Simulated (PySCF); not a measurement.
**C₂H₆OSi₂: core binding energies at several levels of theory**

How much do the core binding energies of C₂H₆OSi₂ (`C1=C[SiH2]O[SiH2]1`) depend on the level of theory, and what does each level cost?

Programs: PySCF 2.14.0, with density-fitted response routines of our own. Each step states its level of theory. These are calculated values for one molecule in the gas phase, unless marked as measured. Atoms count from 0, in the outputs and in this text.

## Step 1: Starting geometry

11 atoms, charge 0, multiplicity 1; geometry from: GFN2-xTB. The atoms were then displaced at random by about 0.01 Å, so the start is not that level's minimum.

Bonds of the start (Å): C0–C1 1.32, C1–Si2 1.88, Si2–O3 1.60, O3–Si4 1.67, Si4–C0 1.88, C0–H5 1.12, C1–H6 1.09, Si2–H7 1.47, Si2–H8 1.49, Si4–H9 1.44, Si4–H10 1.48.

## Step 2: Optimising the geometry at PBE0-D3(BJ)/def2-SVP

What the job is given:

```
{"job": {"xc": "PBE0", "basis": "def2-SVP", "d3": "d3bj", "grid": 1, "shake": 0.01, "kind": "geom"}, "charge": 0, "multiplicity": 1}
C     -0.815770     0.957930     0.275990
C      0.419540     1.243210    -0.076480
Si     1.428440    -0.304320    -0.432260
O      0.290150    -1.389930    -0.134600
Si    -1.235110    -0.870560     0.302700
H     -1.548510     1.773540     0.500040
H      0.811140     2.258260    -0.142920
H      1.866680    -0.450980    -1.822590
H      2.512570    -0.545040     0.560810
H     -2.177970    -1.302660    -0.701100
H     -1.513050    -1.395290     1.654740
```

Run with:

```console
$ OMP_NUM_THREADS=1 python probes_run.py task.json out
```

One launch serves the whole session: the jobs run in the order shown.

Output:

```text
step   0  E = -733.36458283  max force = 0.051418
step   1  E = -733.37312760  max force = 0.013090
step   2  E = -733.37414434  max force = 0.006129
step   3  E = -733.37429159  max force = 0.002306
step   4  E = -733.37430653  max force = 0.000462
step   5  E = -733.37430868  max force = 0.000165
optimisation converged
```

Wall time 25 s (1 thread of Arm Neoverse V2, shared host); peak memory 0.45 GiB.

The steps of the relaxation:

| step | energy from step 0 (eV) | largest force component (eV/Å) |
| --- | --- | --- |
| 0 | 0.0000 | 2.6440 |
| 1 | -0.2325 | 0.6731 |
| 2 | -0.2602 | 0.3152 |
| 3 | -0.2642 | 0.1186 |
| 4 | -0.2646 | 0.0238 |
| 5 | -0.2647 | 0.0085 |

Close pairs (by a distance rule), those that changed most:

| bond | before (Å) | after (Å) | change (Å) |
| --- | --- | --- | --- |
| Si2–O3 | 1.601 | 1.677 | +0.076 |
| Si4–H9 | 1.443 | 1.492 | +0.049 |
| C0–C1 | 1.316 | 1.349 | +0.033 |
| Si2–H7 | 1.465 | 1.492 | +0.027 |
| C0–H5 | 1.119 | 1.098 | -0.021 |
| Si4–H10 | 1.477 | 1.492 | +0.016 |
| C1–H6 | 1.090 | 1.098 | +0.008 |
| O3–Si4 | 1.670 | 1.677 | +0.007 |

The next job starts from the end point, and lists it.

```
                         at the end point                value
  point group (found at 0.08 Å tolerance)                  C2v
rotational constants (GHz, main isotopes)  5.284, 3.319, 2.141
                        dipole moment (D)                 1.65
```

## Step 3: Core holes by ΔSCF: SCAN, X2C

What the job is given:

```
{"job": {"kind": "xps"}, "charge": 0, "multiplicity": 1}
C     -1.328378     1.119779     0.143466
C     -0.057795     1.395201    -0.217951
Si     0.966656    -0.144654    -0.560029
O     -0.195473    -1.313391    -0.251847
Si    -1.699749    -0.723574     0.196941
H     -2.039536     1.923046     0.375409
H      0.299385     2.430563    -0.289825
H      1.452536    -0.229180    -1.968529
H      2.133840    -0.293493     0.357907
H     -2.750635    -1.143369    -0.775873
H     -2.083790    -1.210166     1.554366
```

With the program's defaults for keys left out, this is: delta-SCF UKS SCAN, pcX-2 on the ionised atom, pcseg-1 elsewhere, spin-free X2C.

Output:

```text
ground state, core basis on atom 0 (C), 139 functions
  cycle   1  E = -735.03125843  |g| = 7.77e-01
  cycle   2  E = -734.66524505  |g| = 1.54e+00
  cycle   3  E = -735.14942815  |g| = 1.81e-01
  cycle   4  E = -735.15618541  |g| = 6.87e-02
  cycle   5  E = -735.15751742  |g| = 1.17e-02
  cycle   6  E = -735.15756048  |g| = 2.69e-03
  cycle   7  E = -735.15756289  |g| = 1.36e-03
  cycle   8  E = -735.15756497  |g| = 8.44e-04
  cycle   9  E = -735.15756560  |g| = 5.38e-05
  E(ground) = -735.22776300 Eh
hole in C 1s of atom 0
  cycle   1  E = -723.89957077  |g| = 1.51e+00
  cycle   2  E = -722.10674178  |g| = 2.21e+00
  cycle   3  E = -724.29006120  |g| = 5.92e-01
  cycle   4  E = -724.39347204  |g| = 4.70e-01
  cycle   5  E = -724.47872950  |g| = 1.56e-01
  cycle   6  E = -724.49049879  |g| = 1.90e-02
  cycle   7  E = -724.49065304  |g| = 1.42e-02
  cycle   8  E = -724.49076436  |g| = 6.58e-03
  cycle   9  E = -724.49080879  |g| = 3.24e-03
  cycle  10  E = -724.49083672  |g| = 1.48e-03
  cycle  11  E = -724.49084353  |g| = 6.32e-04
  cycle  12  E = -724.49084377  |g| = 2.97e-04
  E(ion) = -724.56010150 Eh   <S^2> = 0.8039   hole on atom = 1.000   binding energy = 290.282 eV
ground state, core basis on atom 2 (Si), 150 functions
  cycle   1  E = -735.25625922  |g| = 2.89e-01
  cycle   2  E = -735.25635249  |g| = 4.68e-02
  cycle   3  E = -735.25632886  |g| = 3.81e-02
  cycle   4  E = -735.25653620  |g| = 1.57e-02
  cycle   5  E = -735.25659389  |g| = 2.06e-03
  cycle   6  E = -735.25659411  |g| = 7.23e-04
  cycle   7  E = -735.25659552  |g| = 1.02e-04
  E(ground) = -735.28559416 Eh
hole in Si 1s of atom 2
  cycle   1  E = -666.30883953  |g| = 4.35e+00
  cycle   2  E = -666.26112849  |g| = 2.22e+00
  cycle   3  E = -666.80263692  |g| = 9.70e-01
  cycle   4  E = -667.20905387  |g| = 5.33e-01
  cycle   5  E = -667.34154545  |g| = 2.00e-01
  cycle   6  E = -667.36291568  |g| = 4.36e-02
  cycle   7  E = -667.36370477  |g| = 2.29e-02
  cycle   8  E = -667.36401579  |g| = 4.23e-03
  cycle   9  E = -667.36402393  |g| = 1.80e-03
  cycle  10  E = -667.36402404  |g| = 9.52e-04
  cycle  11  E = -667.36402504  |g| = 2.49e-04
  E(ion) = -667.40067757 Eh   <S^2> = 0.7522   hole on atom = 1.000   binding energy = 1847.243 eV
hole in Si 2p of atom 2
  cycle   1  E = -730.96946637  |g| = 1.24e+00
  cycle   2  E = -730.75448492  |g| = 1.18e+00
  cycle   3  E = -731.18173770  |g| = 4.40e-01
  cycle   4  E = -731.26942185  |g| = 2.06e-01
  cycle   5  E = -731.28952960  |g| = 6.13e-02
  cycle   6  E = -731.29137350  |g| = 2.47e-02
  cycle   7  E = -731.29170947  |g| = 6.29e-03
  cycle   8  E = -731.29171649  |g| = 4.65e-03
  cycle   9  E = -731.29172602  |g| = 7.01e-04
  cycle  10  E = -731.29172574  |g| = 2.21e-04
  E(ion) = -731.33120345 Eh   <S^2> = 0.7514   hole on atom = 1.003   binding energy = 107.604 eV
  2p3/2 = 107.349 eV   2p1/2 = 107.975 eV
ground state, core basis on atom 3 (O), 139 functions
  cycle   1  E = -735.18954394  |g| = 1.08e-01
  cycle   2  E = -735.18786880  |g| = 1.13e-01
  cycle   3  E = -735.18962890  |g| = 5.81e-02
  cycle   4  E = -735.19020690  |g| = 6.49e-03
  cycle   5  E = -735.19021841  |g| = 9.16e-04
  cycle   6  E = -735.19021808  |g| = 5.21e-04
  cycle   7  E = -735.19021865  |g| = 1.31e-04
  E(ground) = -735.25823226 Eh
hole in O 1s of atom 3
  cycle   1  E = -714.59123341  |g| = 2.23e+00
  cycle   2  E = -714.13469583  |g| = 2.21e+00
  cycle   3  E = -715.37998588  |g| = 3.86e-01
  cycle   4  E = -715.41900852  |g| = 1.17e-01
  cycle   5  E = -715.42518547  |g| = 5.21e-02
  cycle   6  E = -715.42681232  |g| = 8.56e-03
  cycle   7  E = -715.42684707  |g| = 3.76e-03
  cycle   8  E = -715.42685128  |g| = 2.64e-03
  cycle   9  E = -715.42685516  |g| = 7.30e-04
  cycle  10  E = -715.42685574  |g| = 1.15e-04
  E(ion) = -715.49532624 Eh   <S^2> = 0.7622   hole on atom = 1.000   binding energy = 537.776 eV
```

Run time: 21 s. Hardware: 1 thread of Arm Neoverse V2, shared host; peak memory 0.48 GiB.

Binding energies by hole, beside the orbital energy of the ground state; the difference holds orbital relaxation and, for a density functional, its self-interaction error:

```
       hole  stands for                                        environment  ΔSCF (eV; 2p as the shell's mean)  −ε (eV)   ⟨S²⟩
  C1s on C0      C0, C1                                          alkene CH                             290.28    274.0  0.804
Si1s on Si2    Si2, Si4  silicon bonded to C, O, 2 H, in a 5-membered ring                            1847.24   1794.0  0.752
Si2p on Si2    Si2, Si4  silicon bonded to C, O, 2 H, in a 5-membered ring                             107.56     96.7  0.751
  O1s on O3          O3        oxygen bonded to 2 Si, in a 5-membered ring                             537.78    516.5  0.762
```

Each hole run stands for the others of its class of like atoms.

With the spin-orbit splitting: Si2 2p3/2 107.35, 2p1/2 107.97 eV. The table gives each 2p level as the mean over the whole 2p shell (two parts 2p3/2, one part 2p1/2), which differs a little from the single hole in the log.

## Step 4: X-ray photoelectron lines: B3LYP, X2C

Settings changed since step 3:

```diff
@@ -1,2 +1,2 @@
-{"job": {"kind": "xps"}, "charge": 0, "multiplicity": 1}
+{"job": {"kind": "xps", "xc": "B3LYP"}, "charge": 0, "multiplicity": 1}
 C     -1.328378     1.119779     0.143466
```

With the program's defaults for keys left out, this is: delta-SCF UKS B3LYP, pcX-2 on the ionised atom, pcseg-1 elsewhere, spin-free X2C.

Output:

```text
ground state, core basis on atom 0 (C), 139 functions
  cycle   1  E = -735.16015482  |g| = 7.75e-01
  cycle   2  E = -734.88056229  |g| = 1.41e+00
  cycle   3  E = -735.27616720  |g| = 1.28e-01
  cycle   4  E = -735.27937163  |g| = 5.69e-02
  cycle   5  E = -735.28023840  |g| = 7.71e-03
  cycle   6  E = -735.28025542  |g| = 1.66e-03
  cycle   7  E = -735.28025851  |g| = 1.03e-03
  cycle   8  E = -735.28025704  |g| = 1.98e-04
  E(ground) = -735.27995981 Eh
hole in C 1s of atom 0
  cycle   1  E = -724.02763024  |g| = 1.52e+00
  cycle   2  E = -722.90889439  |g| = 2.03e+00
  cycle   3  E = -724.53799248  |g| = 3.63e-01
  cycle   4  E = -724.58789869  |g| = 2.27e-01
  cycle   5  E = -724.60582171  |g| = 9.54e-02
  cycle   6  E = -724.60956402  |g| = 8.08e-03
  cycle   7  E = -724.60962874  |g| = 3.79e-03
  cycle   8  E = -724.60965447  |g| = 2.38e-03
  cycle   9  E = -724.60966817  |g| = 1.95e-03
  cycle  10  E = -724.60967181  |g| = 4.37e-04
  E(ion) = -724.60924596 Eh   <S^2> = 0.7744   hole on atom = 1.000   binding energy = 290.365 eV
ground state, core basis on atom 2 (Si), 150 functions
  cycle   1  E = -735.35182044  |g| = 1.68e-01
  cycle   2  E = -735.35181030  |g| = 5.10e-02
  cycle   3  E = -735.35164333  |g| = 4.77e-02
  cycle   4  E = -735.35215956  |g| = 1.69e-02
  cycle   5  E = -735.35223050  |g| = 1.36e-03
  cycle   6  E = -735.35223132  |g| = 3.20e-04
  E(ground) = -735.35252422 Eh
hole in Si 1s of atom 2
  cycle   1  E = -666.44337273  |g| = 4.39e+00
  cycle   2  E = -666.68809415  |g| = 2.06e+00
  cycle   3  E = -667.21376349  |g| = 7.63e-01
  cycle   4  E = -667.42842234  |g| = 4.24e-01
  cycle   5  E = -667.50757683  |g| = 1.27e-01
  cycle   6  E = -667.51559504  |g| = 2.25e-02
  cycle   7  E = -667.51583717  |g| = 8.96e-03
  cycle   8  E = -667.51588354  |g| = 7.64e-04
  cycle   9  E = -667.51588476  |g| = 4.18e-04
  E(ion) = -667.51609698 Eh   <S^2> = 0.7517   hole on atom = 1.000   binding energy = 1845.923 eV
hole in Si 2p of atom 2
  cycle   1  E = -731.07386976  |g| = 1.23e+00
  cycle   2  E = -731.02204978  |g| = 1.04e+00
  cycle   3  E = -731.34674563  |g| = 3.16e-01
  cycle   4  E = -731.38907128  |g| = 1.42e-01
  cycle   5  E = -731.39793552  |g| = 3.83e-02
  cycle   6  E = -731.39865316  |g| = 1.18e-02
  cycle   7  E = -731.39872956  |g| = 1.47e-03
  cycle   8  E = -731.39873000  |g| = 1.20e-03
  cycle   9  E = -731.39873169  |g| = 2.11e-04
  E(ion) = -731.39899165 Eh   <S^2> = 0.7518   hole on atom = 1.002   binding energy = 107.581 eV
  2p3/2 = 107.331 eV   2p1/2 = 107.952 eV
ground state, core basis on atom 3 (O), 139 functions
  cycle   1  E = -735.31143304  |g| = 7.21e-02
  cycle   2  E = -735.31110141  |g| = 5.76e-02
  cycle   3  E = -735.31146403  |g| = 3.80e-02
  cycle   4  E = -735.31170315  |g| = 4.08e-03
  cycle   5  E = -735.31170649  |g| = 3.92e-04
  E(ground) = -735.31174711 Eh
hole in O 1s of atom 3
  cycle   1  E = -714.73022721  |g| = 2.24e+00
  cycle   2  E = -714.38665985  |g| = 2.17e+00
  cycle   3  E = -715.53259523  |g| = 3.00e-01
  cycle   4  E = -715.55635875  |g| = 7.61e-02
  cycle   5  E = -715.55890516  |g| = 2.92e-02
  cycle   6  E = -715.55938870  |g| = 2.87e-03
  cycle   7  E = -715.55939212  |g| = 7.36e-04
  cycle   8  E = -715.55939329  |g| = 3.80e-04
  E(ion) = -715.55986087 Eh   <S^2> = 0.7568   hole on atom = 1.000   binding energy = 537.476 eV
```

Run time: 25 s. Hardware: 1 thread of Arm Neoverse V2, shared host; peak memory 0.56 GiB.

The holes in one table. −ε is the ground-state orbital energy:

```csv
hole,stands for,environment,ΔSCF (eV; 2p as the shell's mean),−ε (eV),⟨S²⟩
C1s on C0,"C0, C1",alkene CH,290.36,277.3,0.774
Si1s on Si2,"Si2, Si4","silicon bonded to C, O, 2 H, in a 5-membered ring",1845.92,1803.5,0.752
Si2p on Si2,"Si2, Si4","silicon bonded to C, O, 2 H, in a 5-membered ring",107.54,99.3,0.752
O1s on O3,O3,"oxygen bonded to 2 Si, in a 5-membered ring",537.48,520.6,0.757
```

Each hole run stands for the others of its class of like atoms.

With the spin-orbit splitting: Si2 2p3/2 107.33, 2p1/2 107.95 eV. The table gives each 2p level as the mean over the whole 2p shell (two parts 2p3/2, one part 2p1/2), which differs a little from the single hole in the log.

## Step 5: X-ray photoelectron lines: PBE0, X2C

Settings changed since step 4:

```diff
@@ -1,2 +1,2 @@
-{"job": {"kind": "xps", "xc": "B3LYP"}, "charge": 0, "multiplicity": 1}
+{"job": {"kind": "xps", "xc": "PBE0"}, "charge": 0, "multiplicity": 1}
 C     -1.328378     1.119779     0.143466
```

Method: delta-SCF UKS PBE0, pcX-2 on the ionised atom, pcseg-1 elsewhere, spin-free X2C.

Output:

```text
ground state, core basis on atom 0 (C), 139 functions
  cycle   1  E = -734.70869471  |g| = 6.95e-01
  cycle   2  E = -734.53015278  |g| = 1.18e+00
  cycle   3  E = -734.80359214  |g| = 9.80e-02
  cycle   4  E = -734.80543767  |g| = 4.40e-02
  cycle   5  E = -734.80596313  |g| = 5.01e-03
  cycle   6  E = -734.80597005  |g| = 1.07e-03
  cycle   7  E = -734.80596967  |g| = 5.89e-04
  cycle   8  E = -734.80597005  |g| = 1.68e-04
  E(ground) = -734.80590525 Eh
hole in C 1s of atom 0
  cycle   1  E = -723.57033210  |g| = 1.52e+00
  cycle   2  E = -722.71750139  |g| = 1.88e+00
  cycle   3  E = -724.09039343  |g| = 3.45e-01
  cycle   4  E = -724.13973656  |g| = 1.75e-01
  cycle   5  E = -724.15039506  |g| = 7.44e-02
  cycle   6  E = -724.15270376  |g| = 8.80e-03
  cycle   7  E = -724.15279092  |g| = 6.27e-03
  cycle   8  E = -724.15284840  |g| = 3.56e-03
  cycle   9  E = -724.15288431  |g| = 1.68e-03
  cycle  10  E = -724.15289821  |g| = 6.10e-04
  cycle  11  E = -724.15289768  |g| = 9.71e-05
  E(ion) = -724.15271228 Eh   <S^2> = 0.7872   hole on atom = 1.000   binding energy = 289.888 eV
ground state, core basis on atom 2 (Si), 150 functions
  cycle   1  E = -734.87672765  |g| = 2.11e-01
  cycle   2  E = -734.87666018  |g| = 4.59e-02
  cycle   3  E = -734.87630124  |g| = 5.47e-02
  cycle   4  E = -734.87705411  |g| = 1.20e-02
  cycle   5  E = -734.87708764  |g| = 1.35e-03
  cycle   6  E = -734.87708768  |g| = 2.31e-04
  E(ground) = -734.87743265 Eh
hole in Si 1s of atom 2
  cycle   1  E = -665.99972311  |g| = 4.38e+00
  cycle   2  E = -666.38185720  |g| = 1.91e+00
  cycle   3  E = -666.84409732  |g| = 6.68e-01
  cycle   4  E = -667.01010440  |g| = 3.59e-01
  cycle   5  E = -667.06708338  |g| = 1.00e-01
  cycle   6  E = -667.07205750  |g| = 1.63e-02
  cycle   7  E = -667.07218469  |g| = 6.40e-03
  cycle   8  E = -667.07220947  |g| = 5.36e-04
  cycle   9  E = -667.07220836  |g| = 1.80e-04
  E(ion) = -667.07248698 Eh   <S^2> = 0.7518   hole on atom = 1.000   binding energy = 1845.067 eV
hole in Si 2p of atom 2
  cycle   1  E = -730.61205227  |g| = 1.22e+00
  cycle   2  E = -730.62097784  |g| = 9.59e-01
  cycle   3  E = -730.89473021  |g| = 2.83e-01
  cycle   4  E = -730.92921017  |g| = 1.20e-01
  cycle   5  E = -730.93557642  |g| = 3.18e-02
  cycle   6  E = -730.93607662  |g| = 8.74e-03
  cycle   7  E = -730.93611976  |g| = 1.09e-03
  cycle   8  E = -730.93611932  |g| = 8.84e-04
  cycle   9  E = -730.93611986  |g| = 2.56e-04
  E(ion) = -730.93643736 Eh   <S^2> = 0.7523   hole on atom = 1.002   binding energy = 107.240 eV
  2p3/2 = 106.990 eV   2p1/2 = 107.608 eV
ground state, core basis on atom 3 (O), 139 functions
  cycle   1  E = -734.83703916  |g| = 9.36e-02
  cycle   2  E = -734.83680080  |g| = 5.12e-02
  cycle   3  E = -734.83686929  |g| = 4.89e-02
  cycle   4  E = -734.83727833  |g| = 3.22e-03
  cycle   5  E = -734.83728029  |g| = 3.79e-04
  E(ground) = -734.83756677 Eh
hole in O 1s of atom 3
  cycle   1  E = -714.26875960  |g| = 2.24e+00
  cycle   2  E = -714.04052607  |g| = 2.06e+00
  cycle   3  E = -715.07873771  |g| = 2.80e-01
  cycle   4  E = -715.10003146  |g| = 6.61e-02
  cycle   5  E = -715.10194755  |g| = 2.44e-02
  cycle   6  E = -715.10228080  |g| = 2.44e-03
  cycle   7  E = -715.10228485  |g| = 7.33e-04
  cycle   8  E = -715.10228493  |g| = 3.76e-04
  E(ion) = -715.10284721 Eh   <S^2> = 0.7581   hole on atom = 1.000   binding energy = 537.009 eV
```

Run time: 24 s. Hardware: 1 thread of Arm Neoverse V2, shared host; peak memory 0.55 GiB.

The holes in one table. −ε is the ground-state orbital energy:

```csv
hole,stands for,environment,ΔSCF (eV; 2p as the shell's mean),−ε (eV),⟨S²⟩
C1s on C0,"C0, C1",alkene CH,289.89,278.8,0.787
Si1s on Si2,"Si2, Si4","silicon bonded to C, O, 2 H, in a 5-membered ring",1845.07,1807.2,0.752
Si2p on Si2,"Si2, Si4","silicon bonded to C, O, 2 H, in a 5-membered ring",107.20,100.0,0.752
O1s on O3,O3,"oxygen bonded to 2 Si, in a 5-membered ring",537.01,522.9,0.758
```

Each hole run stands for the others of its class of like atoms.

With the spin-orbit splitting: Si2 2p3/2 106.99, 2p1/2 107.61 eV. The table gives each 2p level as the mean over the whole 2p shell (two parts 2p3/2, one part 2p1/2), which differs a little from the single hole in the log.

[end of part 1 of 3]
